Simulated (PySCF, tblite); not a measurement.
# C₅H₁₄GeSe: geometry, infrared bands and NMR shifts

What infrared bands and NMR shifts should C₅H₁₄GeSe (`C[CH2][GeH2][C](C)(C)[SeH]`) show?

The runs use tblite 0.8.0 and PySCF 2.14.0, with density-fitted response routines of our own; the level of theory stands in each step. All values are computed, except where a source is named. Atoms count from 0, in the outputs and in this text.

### 1 The starting structure

21 atoms, charge 0, multiplicity 1; geometry from: force field or distance geometry start.

Bonds of the start (Å): C0–C1 1.53, C1–Ge2 1.93, Ge2–C3 1.94, C3–C4 1.53, C3–C5 1.50, C3–Se6 1.95, C0–H7 1.11, C0–H8 1.12, C0–H9 1.09, C1–H10 1.13, C1–H11 1.11, Ge2–H12 1.55, Ge2–H13 1.56, C4–H14 1.11, C4–H15 1.11, C4–H16 1.10, C5–H17 1.11, C5–H18 1.10, C5–H19 1.10, Se6–H20 1.54.

### 2 Optimising the geometry with GFN2-xTB

What the job is given:

```
{"job": {"kind": "relax", "xc": "GFN2-xTB", "basis": "xTB"}, "charge": 0, "multiplicity": 1}
C      3.023900     0.445900    -0.073700
C      1.799700    -0.461500     0.071200
Ge     0.340500     0.706700     0.562800
C     -1.403400    -0.073600     0.247000
C     -1.425600    -1.487600     0.831000
C     -1.714200    -0.057500    -1.222700
Se    -2.674600     0.997400     1.274500
H      2.914200     0.908700    -1.079000
H      2.881600     1.237000     0.705000
H      3.957300    -0.091300     0.073700
H      1.971400    -1.209200     0.898800
H      1.618300    -0.981000    -0.889300
H      0.447800     1.133900     2.043700
H      0.459500     1.953700    -0.368800
H     -1.106400    -1.401900     1.886700
H     -2.440300    -1.930500     0.726000
H     -0.714700    -2.164500     0.327200
H     -1.048200     0.703700    -1.690700
H     -1.537600    -1.018300    -1.721300
H     -2.738000     0.323800    -1.332200
H     -2.620100     2.483000     0.884400
```

Run with:

```sh
$ OMP_NUM_THREADS=1 python probes_run.py task.json out
```

This one command runs all jobs of the session in turn.

The log of the run:

```text
step      E/eV     max force
  0    -622.82934    1.537
  1    -623.01573    1.118
  2    -623.15332    0.713
  3    -623.20946    0.579
  4    -623.27191    0.663
  5    -623.31192    0.611
  6    -623.34916    0.487
  7    -623.37533    0.383
  8    -623.39472    0.384
  9    -623.41025    0.392
 10    -623.42466    0.344
 11    -623.43541    0.275
 12    -623.44361    0.215
 13    -623.44981    0.233
 14    -623.45602    0.238
 15    -623.46388    0.252
 16    -623.47231    0.252
 17    -623.47965    0.199
 18    -623.48582    0.181
 19    -623.49234    0.220
 20    -623.50057    0.279
 21    -623.50903    0.265
 22    -623.51510    0.176
 23    -623.51932    0.137
 24    -623.52271    0.141
 25    -623.52634    0.154
 26    -623.53099    0.168
 27    -623.53605    0.156
 28    -623.54051    0.172
 29    -623.54405    0.156
 30    -623.54746    0.134
 31    -623.55108    0.144
 32    -623.55441    0.111
 33    -623.55723    0.142
 34    -623.55999    0.160
 35    -623.56359    0.160
 36    -623.56831    0.213
 37    -623.57443    0.281
 38    -623.58084    0.260
 39    -623.58839    0.139
 40    -623.59386    0.194
 41    -623.60225    0.211
 42    -623.60660    0.210
 43    -623.61116    0.162
 44    -623.61364    0.093
 45    -623.61630    0.097
 46    -623.61730    0.081
 47    -623.61823    0.054
 48    -623.61866    0.048
 49    -623.61911    0.047
 50    -623.61953    0.059
 51    -623.61994    0.058
 52    -623.62023    0.046
 53    -623.62047    0.034
 54    -623.62070    0.040
 55    -623.62099    0.051
 56    -623.62131    0.049
 57    -623.62162    0.039
 58    -623.62191    0.040
 59    -623.62223    0.050
 60    -623.62268    0.063
 61    -623.62319    0.054
 62    -623.62360    0.041
 63    -623.62390    0.049
 64    -623.62422    0.050
 65    -623.62468    0.068
 66    -623.62523    0.063
 67    -623.62565    0.034
 68    -623.62586    0.023
 69    -623.62598    0.033
 70    -623.62613    0.043
 71    -623.62634    0.043
 72    -623.62657    0.029
 73    -623.62677    0.031
 74    -623.62694    0.032
 75    -623.62713    0.041
 76    -623.62736    0.038
 77    -623.62756    0.022
 78    -623.62768    0.020
 79    -623.62777    0.017
 80    -623.62786    0.020
 81    -623.62799    0.021
 82    -623.62813    0.025
 83    -623.62826    0.030
 84    -623.62838    0.029
 85    -623.62853    0.029
 86    -623.62873    0.031
 87    -623.62894    0.026
 88    -623.62909    0.023
 89    -623.62919    0.025
 90    -623.62930    0.022
 91    -623.62944    0.027
 92    -623.62961    0.026
 93    -623.62981    0.033
 94    -623.63003    0.030
 95    -623.63027    0.030
 96    -623.63050    0.029
 97    -623.63068    0.029
 98    -623.63084    0.032
 99    -623.63097    0.026
100    -623.63109    0.019
101    -623.63119    0.022
102    -623.63127    0.022
103    -623.63135    0.021
104    -623.63146    0.018
105    -623.63156    0.022
106    -623.63166    0.025
107    -623.63177    0.032
108    -623.63193    0.037
109    -623.63215    0.034
110    -623.63238    0.027
111    -623.63255    0.030
112    -623.63267    0.028
113    -623.63279    0.030
114    -623.63298    0.029
115    -623.63326    0.040
116    -623.63350    0.037
117    -623.63371    0.045
118    -623.63395    0.036
119    -623.63420    0.036
120    -623.63447    0.030
121    -623.63463    0.027
122    -623.63476    0.023
123    -623.63490    0.023
124    -623.63503    0.026
125    -623.63516    0.024
126    -623.63527    0.025
127    -623.63537    0.023
128    -623.63547    0.021
129    -623.63557    0.020
130    -623.63566    0.035
131    -623.63577    0.024
132    -623.63587    0.014
133    -623.63593    0.017
134    -623.63598    0.018
135    -623.63607    0.021
136    -623.63618    0.026
137    -623.63630    0.022
138    -623.63639    0.020
139    -623.63645    0.017
140    -623.63650    0.016
141    -623.63655    0.018
142    -623.63660    0.016
143    -623.63664    0.017
144    -623.63667    0.014
145    -623.63670    0.016
146    -623.63677    0.016
147    -623.63681    0.013
148    -623.63686    0.014
149    -623.63690    0.016
150    -623.63696    0.018
151    -623.63703    0.024
152    -623.63710    0.020
153    -623.63715    0.017
154    -623.63719    0.011
155    -623.63721    0.013
156    -623.63723    0.014
157    -623.63725    0.009
```

Along the way: (not every step is listed)

```
step  energy from step 0 (eV)  largest force (eV/Å)
   0                   0.0000                1.5373
   1                  -0.1864                1.1180
   2                  -0.3240                0.7135
   3                  -0.3801                0.5786
   4                  -0.4426                0.6632
   5                  -0.4826                0.6107
   6                  -0.5198                0.4871
   7                  -0.5460                0.3827
   8                  -0.5654                0.3844
  22                  -0.6858                0.1763
  36                  -0.7390                0.2132
  50                  -0.7902                0.0588
  64                  -0.7949                0.0496
  78                  -0.7983                0.0204
  92                  -0.8003                0.0264
 106                  -0.8023                0.0250
 120                  -0.8051                0.0304
 134                  -0.8066                0.0185
 148                  -0.8075                0.0140
 152                  -0.8078                0.0196
 153                  -0.8078                0.0168
 154                  -0.8079                0.0108
 155                  -0.8079                0.0134
 156                  -0.8079                0.0142
 157                  -0.8079                0.0091
```

Close pairs (by a distance rule), those that changed most:

```
   bond  before (Å)  after (Å)  change (Å)
Se6–H20       1.537      1.446      -0.091
 Ge2–C3       1.936      2.012      +0.076
 C3–Se6       1.954      2.013      +0.059
 C1–Ge2       1.933      1.987      +0.054
Ge2–H13       1.561      1.511      -0.050
Ge2–H12       1.545      1.505      -0.040
 C1–H10       1.128      1.091      -0.037
  C0–H8       1.119      1.088      -0.031
```

The end geometry stands in the next job.

### 3 Harmonic vibrations with GFN2-xTB

What the job is given:

```
{"job": {"kind": "ir", "xc": "GFN2-xTB", "basis": "xTB"}, "charge": 0, "multiplicity": 1}
C      3.199235     0.362976     0.036168
C      1.840804    -0.286458    -0.183797
Ge     0.358291     0.806075     0.561261
C     -1.447322    -0.040836     0.292580
C     -1.536272    -1.374198     1.010702
C     -1.793247    -0.184829    -1.176145
Se    -2.805713     1.164526     1.161847
H      3.235741     1.340597    -0.440040
H      3.390496     0.500183     1.098590
H      3.995187    -0.252278    -0.379996
H      1.825723    -1.274244     0.279665
H      1.673439    -0.433486    -1.251920
H      0.559982     1.053520     2.032284
H      0.339809     2.170290    -0.088082
H     -1.315243    -1.257657     2.072405
H     -2.533696    -1.805941     0.911407
H     -0.817585    -2.074431     0.583963
H     -1.734919     0.776820    -1.687340
H     -1.088709    -0.869476    -1.650880
H     -2.799756    -0.583814    -1.304504
H     -2.555165     2.279603     0.276061
```

The log of the run:

```text
mode    cm-1     km/mol
  1      34.2      0.04
  2      43.1      0.13
  3      66.5      0.62
  4     129.2      0.29
  5     169.4     14.04
  6     189.4      0.09
  7     208.3      0.38
  8     220.6      0.41
  9     237.7      0.61
 10     249.1      0.78
 11     260.1      0.78
 12     276.5      3.47
 13     294.7      5.53
 14     401.3     33.10
 15     457.6      7.63
 16     544.9     40.05
 17     582.0      7.17
 18     597.1     13.92
 19     678.3    304.62
 20     688.0     30.89
 21     741.9     38.54
 22     835.6    159.50
 23     928.5      3.01
 24     962.8      0.37
 25     970.0      9.93
 26    1007.3     16.75
 27    1009.4      0.63
 28    1068.9     18.66
 29    1103.7     36.39
 30    1166.7      8.46
 31    1177.0      2.17
 32    1233.1      2.65
 33    1258.2      1.92
 34    1401.2     11.79
 35    1413.8      4.35
 36    1414.6      1.29
 37    1459.7      0.12
 38    1476.3      1.11
 39    1483.1      2.23
 40    1488.1      5.70
 41    1493.3      3.68
 42    1500.9      1.68
 43    1501.2      4.42
 44    1919.7    237.37
 45    1997.7    298.02
 46    2037.7    551.29
 47    2953.6     36.81
 48    2966.5     26.44
 49    2980.5     13.71
 50    2981.9     34.41
 51    2988.9     45.54
 52    2991.2     46.36
 53    2996.6     11.64
 54    2999.7     22.63
 55    3013.5     58.69
 56    3019.5     45.41
 57    3026.9     20.53
```

The strongest bands and the atoms that carry them (share of the mass-weighted mode):

```
cm⁻¹  km/mol                                   atoms
 678   304.6                      H12 40 %, H13 37 %
 836   159.5                      H13 49 %, H12 48 %
1920   237.4                      H13 75 %, H12 23 %
1998   298.0                      H12 73 %, H13 21 %
2038   551.3                                H20 95 %
2989    45.5  H16 39 %, H14 20 %, H17 13 %, H19 10 %
2991    46.4                      H17 60 %, H14 15 %
3014    58.7                                 H9 84 %
```

### 4 Nuclear shieldings: PBE0/pcSseg-1

Settings changed since step 3:

```diff
@@ -1,2 +1,2 @@
-{"job": {"kind": "ir", "xc": "GFN2-xTB", "basis": "xTB"}, "charge": 0, "multiplicity": 1}
+{"job": {"kind": "nmr", "xc": "PBE0", "basis": "pcSseg-1"}, "charge": 0, "multiplicity": 1}
 C      3.199235     0.362976     0.036168
```

With the program's defaults for keys left out, this is: GIAO PBE0/pcSseg-1 NMR shielding, non-relativistic, gas phase.

The log of the run:

```text
coarse grid: 75256 points
cycle   1  E = -4676.1231159075  dE = -1.302e+00  |g| = 1.128e+00  |ddm| = 4.105e+00
cycle   2  E = -4676.0960092153  dE =  2.711e-02  |g| = 1.017e+00  |ddm| = 1.072e+00
cycle   3  E = -4676.2119218596  dE = -1.159e-01  |g| = 1.755e-01  |ddm| = 7.396e-01
cycle   4  E = -4676.2169464765  dE = -5.025e-03  |g| = 5.133e-02  |ddm| = 1.955e-01
cycle   5  E = -4676.2175672724  dE = -6.208e-04  |g| = 1.803e-02  |ddm| = 6.344e-02
cycle   6  E = -4676.2176377455  dE = -7.047e-05  |g| = 2.653e-03  |ddm| = 1.769e-02
cycle   7  E = -4676.2176392018  dE = -1.456e-06  |g| = 1.101e-03  |ddm| = 3.326e-03
final grid: 157360 points
cycle   8  E = -4676.2175791079  dE =  2.146e-07  |g| = 1.565e-03  |ddm| = 3.854e-03
cycle   9  E = -4676.2175782747  dE =  8.332e-07  |g| = 2.378e-03  |ddm| = 3.522e-03
cycle  10  E = -4676.2175797242  dE = -1.449e-06  |g| = 2.257e-04  |ddm| = 2.214e-03
cycle  11  E = -4676.2175797362  dE = -1.205e-08  |g| = 2.096e-05  |ddm| = 2.171e-04
cycle  12  E = -4676.2175797363  dE = -1.082e-10  |g| = 6.437e-06  |ddm| = 3.388e-05
converged SCF energy = -4676.2175797363

GIAO shielding tensors (ppm)
atom      isotropic    diamagn.    paramagn.     s11        s22        s33       span
  0 C      175.513     244.235     -68.722    168.084    168.973    189.481     21.396
  1 C      178.854     252.150     -73.296    169.649    176.943    189.972     20.323
  2 Ge    1395.250    2757.346   -1362.096   1280.322   1335.382   1570.047    289.725
  3 C      143.687     247.419    -103.732    126.210    135.012    169.838     43.628
  4 C      158.935     247.065     -88.130    144.596    146.767    185.443     40.847
  5 C      149.846     247.581     -97.736    130.492    138.092    180.953     50.462
  6 Se    1576.630    2999.478   -1422.848   1025.068   1438.418   2266.403   1241.335
  7 H       30.713      28.680       2.033     25.346     29.497     37.296     11.950
  8 H       30.700      28.481       2.219     25.379     29.450     37.273     11.894
  9 H       30.227      26.690       3.536     24.668     27.174     38.838     14.170
 10 H       30.730      32.928      -2.198     24.464     31.203     36.522     12.058
 11 H       30.813      33.220      -2.407     24.691     31.133     36.614     11.923
 12 H       27.600      31.503      -3.903     20.478     24.607     37.715     17.237
 13 H       27.825      32.087      -4.262     20.705     25.082     37.688     16.983
 14 H       29.997      30.865      -0.868     26.122     27.274     36.596     10.474
 15 H       30.203      30.588      -0.385     25.417     28.150     37.042     11.625
 16 H       30.232      31.455      -1.224     24.512     29.347     36.837     12.325
 17 H       29.990      31.818      -1.828     26.638     27.211     36.121      9.483
 18 H       30.060      31.915      -1.855     24.266     28.842     37.073     12.807
 19 H       29.767      31.037      -1.270     25.560     27.819     35.922     10.362
 20 H       29.406      31.379      -1.973     20.568     27.323     40.326     19.758
```

Wall time 2.3 min (1 thread of Arm Neoverse N1, shared host); peak memory 1.2 GiB.

The references, computed at this level on geometries of the same kind, shield at (ppm): ¹H TMS 31.72, ¹³C TMS 186.9, ⁷⁷Se Me2Se 1758, ⁷³Ge GeMe4 1331. Their shielding less the atom's gives the shift. The references are single molecules in the gas phase. Atoms listed in one row are averaged.

```
                       atoms                                       environment  σ (ppm)  δ (ppm)
                          C3  fully substituted sp3 carbon bonded to Ge and Se    143.7     43.2
                      C4, C5                                     methyl carbon    154.4     32.5
                          C0                                     methyl carbon    175.5     11.4
                          C1                              sp3 CH2 bonded to Ge    178.9      8.1
                    H12, H13             hydrogen on a germanium bonded to 2 C    27.71     4.00
                         H20                hydrogen on a selenium bonded to C    29.41     2.31
H14, H15, H16, H17, H18, H19                       hydrogen on a methyl carbon    30.04     1.68
                  H7, H8, H9                       hydrogen on a methyl carbon    30.55     1.17
                    H10, H11               hydrogen on an sp3 CH2 bonded to Ge    30.77     0.95
                         Ge2                      germanium bonded to 2 C, 2 H     1395      -64
                         Se6                           selenium bonded to C, H     1577      182
```

The run also stored atomic charges by several schemes (e):

```
 atoms  Mulliken    IAO  Hirshfeld  ESP fit
    C0     -0.26  -0.41      -0.12    -0.42
    C1     -0.53  -0.49      -0.15     0.27
   Ge2      0.52   0.59       0.32     0.10
    C3     -0.84  -0.24      -0.05     0.06
C4, C5     -0.13  -0.41      -0.13    -0.50
   Se6     -0.08  -0.03      -0.01    -0.24
```

Mayer bond orders: C0–C1 1.04, C1–Ge2 0.93, Ge2–C3 0.79, C3–C4 0.98, C3–C5 0.97, C3–Se6 1.01.

The fields below are evaluated on a grid from the run's orbitals.

Frontier orbitals at PBE0/pcSseg-1, with the share of their density that lies nearest to each atom:

```
orbital  energy (eV)                      lies on
   HOMO        -6.28            Se6 70 %; H20 9 %
   LUMO         0.00  Se6 37 %; C3 16 %; H20 14 %
```

ELF in a plane through or near 7 of the atoms.

Ten even steps from ' ' (0.00) to '@' (1.00):
```
                                                        
                                                        
                                                        
                      ++####..    ::****..              
                    ==@@@@@@%%    %%@@@@==              
            --::    ++@@@@@@@@    **@@@@==....          
          %%@@@@--  ..@@@@@@##    ..==++==++++..        
        ..@@@@@@**    ++**++--........--**####--        
          **@@@@++..----..::--**++++--::++****--        
        ::++--++######%%::..++%%--==++......::          
      ::##%%**..%%**::%%**--++**--====..                
      ==@@@@%%++++******--..  ::++**--..                
        ++##==  --@@@@@@--  ::####++**@@@@==            
          ..    ==@@@@@@--  %%@@@@****@@@@##            
                ..%%@@##    @@@@@@**::##%%--            
                  ..::      %%@@@@--  ..::              
                              ....                      
                                                        
                                                        
                                                        
```
The map spans 13.1 Å across and 10.1 Å up, centred on the molecule. Atoms in the plane (x, y in Å): C0 (-3.2, 0.1), C1 (-1.8, -0.4), C3 (1.4, 0.1), H7 (-3.4, 1.1), H10 (-1.7, -1.5), H13 (-0.5, 2.1), H16 (1.0, -2.0).

On the surface of density 0.002 e/bohr³ the electrostatic potential runs from -1.02 V near Se6 to 0.80 V near H20.

### 5 Outcome

| quantity | value |
| --- | --- |
| strongest single infrared mode (GFN2-xTB) | 2038 cm⁻¹, 551 km/mol |
| zero-point energy (GFN2-xTB) | 104.8 kcal/mol |
| ¹³C shifts against TMS (PBE0/pcSseg-1, means over atoms taken as alike) | 43.2, 32.5, 11.4, 8.1 ppm |
| ¹H shifts against TMS (PBE0/pcSseg-1, means over atoms taken as alike) | 4.00, 2.31, 1.68, 1.17, 0.95 ppm |
| ⁷³Ge shifts against GeMe4 (PBE0/pcSseg-1) | -64 ppm |
| ⁷⁷Se shifts against Me2Se (PBE0/pcSseg-1) | 182 ppm |
| surface potential, least and greatest | -1.02 V and 0.80 V |

In words: Relaxing lowered the energy by 0.808 eV in 157 steps; the close pair that moved most is Se6–H20, from 1.537 to 1.446 Å. All 57 modes are real, so the xTB geometry is a minimum. The strongest single mode, at 2038 cm⁻¹, moves mainly H20. Unscaled tight-binding wavenumbers are off by several per cent, some by more. Its intensities can rank the bands wrongly. At PBE0/pcSseg-1: Shielding is most anisotropic at Se6 (span 1241 ppm, paramagnetic term -1423 ppm). Spin-orbit coupling is left out, which matters for shieldings and couplings at and beside the heavy atoms.
